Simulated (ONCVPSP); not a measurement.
**Iodine: generating and testing an ONCV potential**

Aim: build the potential from the settings below, then test how well it stands in for the atom: other configurations, scattering, ghost states and the plane-wave cutoff that it needs.

The numbers are computed with ONCVPSP 4.0.1 (BLYP, scalar-relativistic, spin-unpolarised reference atom).

2 further runs of the same task are left out: 2 that didn't finish.

### Step 1. The design

The settings as typed:

| Item | Value |
| --- | --- |
| element | iodine (I, Z = 53) |
| type | optimised norm-conserving Vanderbilt (ONCV) |
| frozen core | [Kr] |
| valence charge | 17 |
| reference configuration | 4d10 5s1.5 5p5.5 |
| partial waves | 5s: rc 1.70 bohr, ncon 5, nbas 8, qcut 4.6 1/bohr, 2 projectors, debl 3.5 Ha; 5p: rc 1.70 bohr, ncon 4, nbas 7, qcut 5.6 1/bohr, 2 projectors, debl 0.4 Ha; 4d: rc 1.35 bohr, ncon 4, nbas 8, qcut 10.6 1/bohr, 2 projectors, debl 2 Ha; f scattering state at 0.05 Ha: rc 1.60 bohr, ncon 4, nbas 8, qcut 6.7 1/bohr, 2 projectors, debl 3.2 Ha |
| local potential | polynomial inside 1.00 bohr (lpopt 5, dvloc0 6.5 Ha) |
| core correction | Teter function, fcfact 2.75, rcfact 1.4 |

### Step 2. Generating the potential

I.dat reads:

```
# ATOM AND REFERENCE CONFIGURATION
# atsym  z   nc   nv     iexc    psfile
  I 53.00    8    3  -106131      upf
#
#   n    l    f
    1    0    2.00
    2    0    2.00
    2    1    6.00
    3    0    2.00
    3    1    6.00
    3    2   10.00
    4    0    2.00
    4    1    6.00
    4    2   10.00
    5    0    1.50
    5    1    5.50
#
# PSEUDOPOTENTIAL AND OPTIMIZATION
# lmax
    3
#
#   l,   rc,      ep,       ncon, nbas, qcut
    0    1.70    0.00    5    8    4.60
    1    1.70    0.00    4    7    5.60
    2    1.35    0.00    4    8   10.60
    3    1.60    0.05    4    8    6.70
#
# LOCAL POTENTIAL
# lloc, lpopt,  rc(5),   dvloc0
    4    5    1.00    6.50
#
# VANDERBILT-KLEINMAN-BYLANDER PROJECTORs
# l, nproj, debl
    0    2    3.50
    1    2    0.40
    2    2    2.00
    3    2    3.20
#
# MODEL CORE CHARGE
# icmod, fcfact, rcfact
    3    2.75    1.40
#
# LOG DERIVATIVE ANALYSIS
# epsh1, epsh2, depsh
   -3.00    5.00    0.02
#
# OUTPUT GRID
# rlmax, drl
    6.00    0.01
#
# TEST CONFIGURATIONS
# ncnf
    4
# nvcnf
#   n    l    f
    3
    4    2   10.00
    5    0    2.00
    5    1    5.00
#
    3
    4    2   10.00
    5    0    2.00
    5    1    4.00
#
    3
    4    2   10.00
    5    0    2.00
    5    1    3.00
#
    3
    4    2   10.00
    5    0    2.00
    5    1    1.00
#
```

The run is started by

```console
$ oncvpsp.x < I.dat > I.out
```

What the program wrote to I.out (without the consistency checks and plot data):

```text
ONCVPSP  (Optimized Norm-Conservinng Vanderbilt PSeudopotential)
scalar-relativistic version 4.0.1

#   n    l    f        energy (Ha)
    1    0    2.00    -1.2123782E+03
    2    0    2.00    -1.8733308E+02
    2    1    6.00    -1.6815044E+02
    3    0    2.00    -3.7815458E+01
    3    1    6.00    -3.1600873E+01
    3    2   10.00    -2.2291003E+01
    4    0    2.00    -6.6505424E+00
    4    1    6.00    -4.7024524E+00
    4    2   10.00    -1.8636097E+00
    5    0    1.50    -6.4855076E-01
    5    1    5.50    -2.6378167E-01

Reference configufation results
  iterations    29
  all-electron total energy (Ha)   -7.11687312D+03

Begin loop to  construct optimized pseudo wave functions
and semi-local pseudopoentials for all angular momenta

   Wellstate for l =  0  n =  7
     eigenvalue =   2.8514
     asymptotic potential =   3.3514
     half-point radius =  3.2853

Calculating optimized projector #   1

 for l=   0

    Fraction of norm inside rc  0.385697
    Optimizing pswf for qcut=   4.61 a_B^-1,  ecut=  10.60 Ha
    Residual kinetic energy error=  2.03D-03 Ha

    Energy error per electron        Cutoff
         Ha          eV             Ha
         0.01000     0.27211        6.23
         0.00100     0.02721       36.70
         0.00010     0.00272       54.90
         0.00001     0.00027       62.47

Calculating optimized projector #   2

 for l=   0

    Fraction of norm inside rc  0.095488
    Optimizing pswf for qcut=   4.61 a_B^-1,  ecut=  10.60 Ha
    Residual kinetic energy error=  3.85D-03 Ha

    Energy error per electron        Cutoff
         Ha          eV             Ha
         0.01000     0.27211        9.66
         0.00100     0.02721       11.88
         0.00010     0.00272       20.22
         0.00001     0.00027       38.37

   Wellstate for l =  1  n =  6
     eigenvalue =   0.1362
     asymptotic potential =   0.6362
     half-point radius = 10.0610

Calculating optimized projector #   1

 for l=   1

    Fraction of norm inside rc  0.199218
    Optimizing pswf for qcut=   5.61 a_B^-1,  ecut=  15.73 Ha
    Residual kinetic energy error=  4.35D-04 Ha

    Energy error per electron        Cutoff
         Ha          eV             Ha
         0.01000     0.27211        4.06
         0.00100     0.02721        9.14
         0.00010     0.00272       44.01
         0.00001     0.00027       54.95

Calculating optimized projector #   2

 for l=   1

    Fraction of norm inside rc  0.044865
    Optimizing pswf for qcut=   5.61 a_B^-1,  ecut=  15.73 Ha
    Residual kinetic energy error=  5.05D-05 Ha

    Energy error per electron        Cutoff
         Ha          eV             Ha
         0.01000     0.27211        1.97
         0.00100     0.02721        7.90
         0.00010     0.00272       11.58
         0.00001     0.00027       64.22

   Wellstate for l =  2  n =  5
     eigenvalue =   0.1364
     asymptotic potential =   0.6364
     half-point radius =  8.2784

Calculating optimized projector #   1

 for l=   2

    Fraction of norm inside rc  0.880953
    Optimizing pswf for qcut=  10.61 a_B^-1,  ecut=  56.28 Ha
    Residual kinetic energy error=  1.48D-05 Ha

    Energy error per electron        Cutoff
         Ha          eV             Ha
         0.01000     0.27211       38.23
         0.00100     0.02721       45.69
         0.00010     0.00272       51.49
         0.00001     0.00027       62.81

Calculating optimized projector #   2

 for l=   2

    Fraction of norm inside rc  0.016744
    Optimizing pswf for qcut=  10.61 a_B^-1,  ecut=  56.28 Ha
    Residual kinetic energy error=  1.59D-06 Ha

    Energy error per electron        Cutoff
         Ha          eV             Ha
         0.01000     0.27211       25.79
         0.00100     0.02721       36.62
         0.00010     0.00272       45.16
         0.00001     0.00027       51.63

   Wellstate for l =  3  n =  4
     eigenvalue =   0.0500
     asymptotic potential =   0.5500
     half-point radius = 48.1583

   Wellstate for l =  3  n =  6
     eigenvalue =   3.2500
     asymptotic potential =   3.7500
     half-point radius =  3.2723

Calculating optimized projector #   1

 for l=   3

    Fraction of norm inside rc  0.000004
    Optimizing pswf for qcut=   6.70 a_B^-1,  ecut=  22.43 Ha
    Residual kinetic energy error=  4.46D-07 Ha

    Energy error per electron        Cutoff
         Ha          eV             Ha
         0.01000     0.27211        0.01
         0.00100     0.02721        0.08
         0.00010     0.00272        0.35
         0.00001     0.00027        4.55

Calculating optimized projector #   2

 for l=   3

    Fraction of norm inside rc  0.142173
    Optimizing pswf for qcut=   6.70 a_B^-1,  ecut=  22.43 Ha
    Residual kinetic energy error=  2.30D-01 Ha

    Energy error per electron        Cutoff
         Ha          eV             Ha
         0.01000     0.27211       72.83
         0.00100     0.02721      126.83
         0.00010     0.00272      141.17
         0.00001     0.00027      177.56

Construct Vanderbilt / Kleinmman-Bylander projectors

B matrix Hermiticity error, ll=   0
   1   2   -3.3543E-04

  Orthonormal projector coefficients  9.8202E+00  6.0387E+00

B matrix Hermiticity error, ll=   1
   1   2    1.4125E-05

  Orthonormal projector coefficients -1.5179E+01  4.2675E+00

B matrix Hermiticity error, ll=   2
   1   2    1.6883E-04

  Orthonormal projector coefficients -3.4686E+00 -7.6108E-01

B matrix Hermiticity error, ll=   3
   1   2   -5.4735E-07

  Orthonormal projector coefficients -1.2119E+01 -4.5740E+00

Model core correction analysis
  based on d2Exc/dn_idn_j

d2excae - all-electron derivatives

   -2.539922D-02   -6.453975D-03   -3.419985D-03
   -6.453819D-03   -2.191522D-02   -1.800538D-02
   -3.419911D-03   -1.800530D-02   -1.840413D-02

d2excps - pseudofunction derivatives with no core correction

   -4.057769D-02   -8.010761D-03   -4.030461D-03
   -8.010607D-03   -2.322400D-02   -1.878956D-02
   -4.030404D-03   -1.878954D-02   -1.885404D-02

rms 2nd derivative error    5.154543E-03

rmatch, rhocmatch    0.7626   23.9982

Teter function model core charge with specified parameters

d2excps - pseudofunction derivatives with core correction

   -3.180725D-02   -7.555492D-03   -3.815509D-03
   -7.555333D-03   -2.290594D-02   -1.863491D-02
   -3.815438D-03   -1.863488D-02   -1.877659D-02

rms 2nd derivative error    2.253770E-03

Pseudoatom total energy -109.789540

Diagnostic tests using Vanderbilt-Kleinman-Bylander pseudopotentials
  1 or more projectors used as specified by nproj input data

   l    rcore       rmatch      e in        delta e   norm test  slope test

   0   1.7100433   1.7619639  -0.6485508  -0.0000040   1.0000751   1.0001339
run_diag: lschvkbbe ERROR   2   2   0  60  2.85144923E+00  2.51630431E+00
   0   1.7100433   1.7619639   2.8514492  -0.3351449   0.4681584   0.2591579

   1   1.7100433   1.7619639  -0.2637817   0.0000028   1.0000474   1.0000347
   1   1.7100433   1.7619639   0.1362183   0.0000100   1.0001571   1.0001571

   2   1.3542095   1.3953263  -1.8636097  -0.0000262   1.0002290   1.0002482
   2   1.3542095   1.3953263   0.1363903  -0.0000055   1.0004253   1.0004253

   3   1.6011401   1.6497541   0.0500000   0.0000165   1.0000599   1.0000599
   3   1.6011401   1.6497541   3.2500000   0.0000650   1.0002507   1.0002507

 Testing for bound ghosts
   n   l    E NL Schr. Eq   E Basis Diag.   E Cutoff

       0                       -4.553933     89.14  WARNING - GHOST(-)
   1   0       -0.648555       -0.646302     89.14

       1                       -4.361406     75.18  WARNING - GHOST(-)
   2   1       -0.263779       -0.248084     75.18

   3   2       -1.863636       -1.863600    188.58

 Testing for highly-localized positive-energy ghosts
       l    <radius>/rc     E Basis Diag.   E Cutoff

Test configuration 0

   n   l     f        eae           eps        diff
   1   0  2.0000-1212.37818639
   2   0  2.0000 -187.33308083
   2   1  6.0000 -168.15043677
   3   0  2.0000  -37.81545837
   3   1  6.0000  -31.60087252
   3   2 10.0000  -22.29100276
   4   0  2.0000   -6.65054241
   4   1  6.0000   -4.70245236
   4   2 10.0000   -1.86360968   -1.86363586   -2.62D-05
   5   0  1.5000   -0.64855076   -0.64855475   -3.99D-06
   5   1  5.5000   -0.26378167   -0.26377889    2.79D-06

    Total energies and differences
      AE_ref= -7.11687312D+03  AE_tst= -7.11687312D+03  dif=  0.00D+00
      PS_ref= -1.09789540D+02  PS_tst= -1.09789540D+02  dif=  1.28D-13
      PSP excitation error= -1.28D-13

Test configuration 1

   n   l     f        eae           eps        diff
   1   0  2.0000-1212.35250722
   2   0  2.0000 -187.30768645
   2   1  6.0000 -168.12516279
   3   0  2.0000  -37.78972985
   3   1  6.0000  -31.57516589
   3   2 10.0000  -22.26530457
   4   0  2.0000   -6.62535448
   4   1  6.0000   -4.67747835
   4   2 10.0000   -1.83956368   -1.83911208    4.52D-04
   5   0  2.0000   -0.63509837   -0.63505597    4.24D-05
   5   1  5.0000   -0.25408957   -0.25409019   -6.21D-07

    Total energies and differences
      AE_ref= -7.11687312D+03  AE_tst= -7.11706456D+03  dif= -1.91D-01
      PS_ref= -1.09789540D+02  PS_tst= -1.09980981D+02  dif= -1.91D-01
      PSP excitation error=  3.12D-06

Test configuration 2

   n   l     f        eae           eps        diff
   1   0  2.0000-1212.70795860
   2   0  2.0000 -187.66137209
   2   1  6.0000 -168.47906113
   3   0  2.0000  -38.14252688
   3   1  6.0000  -31.92798202
   3   2 10.0000  -22.61813192
   4   0  2.0000   -6.97632439
   4   1  6.0000   -5.02820421
   4   2 10.0000   -2.18921413   -2.18765632    1.56D-03
   5   0  2.0000   -0.95974468   -0.95962409    1.21D-04
   5   1  4.0000   -0.55790979   -0.55784639    6.34D-05

    Total energies and differences
      AE_ref= -7.11687312D+03  AE_tst= -7.11666182D+03  dif=  2.11D-01
      PS_ref= -1.09789540D+02  PS_tst= -1.09578146D+02  dif=  2.11D-01
      PSP excitation error= -8.98D-05

Test configuration 3

   n   l     f        eae           eps        diff
   1   0  2.0000-1213.11438986
   2   0  2.0000 -188.06457079
   2   1  6.0000 -168.88263586
   3   0  2.0000  -38.54404313
   3   1  6.0000  -32.32953112
   3   2 10.0000  -23.01971561
   4   0  2.0000   -7.37427507
   4   1  6.0000   -5.42565478
   4   2 10.0000   -2.58465297   -2.58093883    3.71D-03
   5   0  2.0000   -1.31882775   -1.31846378    3.64D-04
   5   1  3.0000   -0.89467141   -0.89439209    2.79D-04

    Total energies and differences
      AE_ref= -7.11687312D+03  AE_tst= -7.11593815D+03  dif=  9.35D-01
      PS_ref= -1.09789540D+02  PS_tst= -1.08854421D+02  dif=  9.35D-01
      PSP excitation error= -1.41D-04

Test configuration 4

psatom: WARNING lschvkbb convergence error n,l,iter=   1   0  45
ea(ii),et,emin,emax -1.822389E+00 -1.855617E+00 -1.855617E+00 -1.855617E+00
run_config: WARNING for fully non-local PS atom, stg. 1
 WARNING no output for configuration 5
```

Run time: 4.8 s. Hardware: 1 thread, shared host.

All-electron and pseudo partial waves u(r) = r·R(r), from the program's wave files:

```tsv
r (bohr)	5p AE	5p PS	5s AE	5s PS
0.085	-0.1102	0.0023	-0.1830	0.0021
0.170	0.1552	0.0091	0.1609	0.0048
0.255	0.2035	0.0198	0.2683	0.0103
0.340	0.0504	0.0339	0.0597	0.0221
0.425	-0.1422	0.0516	-0.2067	0.0443
0.510	-0.2803	0.0733	-0.3801	0.0797
0.595	-0.3374	0.0998	-0.4253	0.1280
0.680	-0.3213	0.1315	-0.3633	0.1864
0.765	-0.2519	0.1685	-0.2314	0.2506
0.850	-0.1505	0.2098	-0.0652	0.3172
0.935	-0.0340	0.2544	0.1092	0.3849
1.020	0.0855	0.3011	0.2745	0.4539
1.105	0.2000	0.3492	0.4212	0.5247
1.190	0.3048	0.3988	0.5445	0.5961
1.275	0.3973	0.4496	0.6434	0.6647
1.360	0.4767	0.5011	0.7188	0.7255
1.445	0.5429	0.5517	0.7727	0.7741
1.530	0.5965	0.5985	0.8076	0.8077
1.615	0.6386	0.6387	0.8263	0.8263
1.700	0.6702	0.6702	0.8316	0.8315
1.785	0.6925	0.6925	0.8257	0.8256
1.870	0.7067	0.7066	0.8109	0.8109
1.955	0.7137	0.7137	0.7892	0.7891
2.040	0.7148	0.7148	0.7621	0.7621
2.125	0.7107	0.7107	0.7313	0.7312
2.210	0.7025	0.7024	0.6977	0.6977
```

Densities times 4π (e/bohr³); a dash where the program caps the true core:

```tsv
r (bohr)	pseudo valence	true core	model core
0.085	0.0793	–	64.68
0.255	4.359	–	55.05
0.425	17.96	–	39.67
0.595	27.61	45.39	23.93
0.765	23.68	23.75	11.85
0.935	14.32	10.2	4.649
1.105	7.591	3.755	1.358
1.275	4.232	1.276	0.2579
1.445	2.678	0.416	0.02092
1.615	1.91	0.1331	5.25e-05
1.785	1.446	0.04209	0.001392
1.955	1.112	0.01328	0.0004454
2.125	0.8539	0.00419	1.093e-06
```

### Step 3. The configuration tests of the same run

1 test gave no usable energy difference (4d10 5s2 5p1).

Excitation and ionisation energies from 4d10 5s1.5 5p5.5, with the error of the potential.

| valence configuration | charge | ΔE all-electron (eV) | error AE − PS (meV) |
| --- | --- | --- | --- |
| 4d10 5s2 5p5 | 0 | -5.209 | +0.1 |
| 4d10 5s2 5p4 | +1 | 5.750 | -2.4 |
| 4d10 5s2 5p3 | +2 | 25.442 | -3.8 |

### Step 4. Logarithmic derivatives

Taken from the files of the generation run. The phase is arctan(r·R′/R) of the radial function R, unwrapped, with energies in Ha. A pole is an energy at which the radial function vanishes at the test radius. The pseudo phase is shifted by a multiple of π to meet the all-electron one at the reference energy. Levels narrower than the energy grid can be missing from the poles. The last column is the largest difference on the grid between −0.5 and +0.5 Ha.

| channel | radius (bohr) | reference (Ha) | poles AE | poles PS | window around the reference with phases within 0.05 rad (Ha) | largest difference near zero (rad) |
| --- | --- | --- | --- | --- | --- | --- |
| s | 1.73 | -0.65 | 2.37 | 2.37 | the whole range | 0.000 |
| p | 1.73 | -0.26 | 3.58 | 3.45 | below 4.4 | 0.000 |
| d | 1.37 | -1.86 | -0.94 | -0.94 | the whole range | 0.000 |
| f | 1.62 | 0.05 | 1.89 | 1.89 | the whole range | 0.000 |

Phases (rad) along the scan:

```tsv
E (Ha)	s AE	s PS	d AE	d PS
-2.98	1.108	1.117	0.320	0.320
-2.54	1.003	1.009	-0.488	-0.488
-2.10	0.824	0.828	-1.090	-1.090
-1.66	0.488	0.491	-1.364	-1.364
-1.22	-0.103	-0.102	-1.509	-1.509
-0.78	-0.708	-0.708	-1.602	-1.602
-0.34	-1.060	-1.060	-1.673	-1.673
0.10	-1.248	-1.248	-1.734	-1.734
0.54	-1.359	-1.359	-1.793	-1.793
0.98	-1.433	-1.433	-1.857	-1.857
1.42	-1.487	-1.487	-1.933	-1.933
1.86	-1.530	-1.530	-2.031	-2.031
2.30	-1.566	-1.566	-2.169	-2.168
2.74	-1.598	-1.598	-2.379	-2.378
3.18	-1.629	-1.629	-2.712	-2.710
3.62	-1.661	-1.661	-3.181	-3.178
4.06	-1.696	-1.695	-3.644	-3.641
4.50	-1.736	-1.736	-3.967	-3.965
4.94	-1.789	-1.787	-4.168	-4.166
```

### Step 5. Convergence and ghost test

Read off the output, the cutoffs (Ha) at which the residual kinetic energy of the hardest occupied pseudo-wave falls to 1 and 0.1 mHa per electron: 46 Ha and 55 Ha.

The program's own ghost test: GHOST(-) flagged for s at -123.9 eV, p at -118.7 eV; no localised positive-energy state flagged.

Cutoff (Ha) at which the first wave of each channel reaches a given error (Ha per electron):

```tsv
error	s	p	d	f
1.0e-02	6.2	4.1	38.2	0.0
3.2e-03	7.8	6.5	42.2	0.0
1.0e-03	36.7	9.1	45.7	0.1
3.2e-04	49.1	21.8	48.7	0.2
1.0e-04	54.9	44.0	51.5	0.4
3.2e-05	58.9	49.9	54.2	0.9
1.0e-05	62.5	55.0	62.8	4.5
```

### Step 6. Summary of results

| quantity | value |
| --- | --- |
| cutoffs for 1 and 0.1 mHa per electron, occupied waves | 46 Ha and 55 Ha |
| bound ghosts | s at -123.92 eV, p at -118.68 eV |
| GHOST(+) flags | none at low energy |
| largest test error (AE − PS) | -3.8 meV, for 4d10 5s2 5p3 (1 test unsolved) |
| largest phase difference near zero energy, channels read | 0.000 rad |
| rms error of d²Exc/dn², without and with the model core | 5.15 and 2.25 mHa |

What this shows: It has a bound ghost (s, p), a state that the atom doesn't have, and that rules the file out. The worst unpolarised test, 4d10 5s2 5p3, is off by 3.8 meV on 25.4 eV; by total energies transferability rates as very good where solved. Atomic tests can pass in spite of a ghost, since they solve only for the levels asked. Of the tests 1 gave no usable energy difference, which is a warning in itself. The potential is hard: the looser tolerance needs 46 Ha. At the looser tolerance the 4d wave is the slowest; 5s needs 37 Ha. Near zero energy the phases of the channels with partial waves agree within 0.001 rad. All of this concerns the isolated atom, not yet a solid.
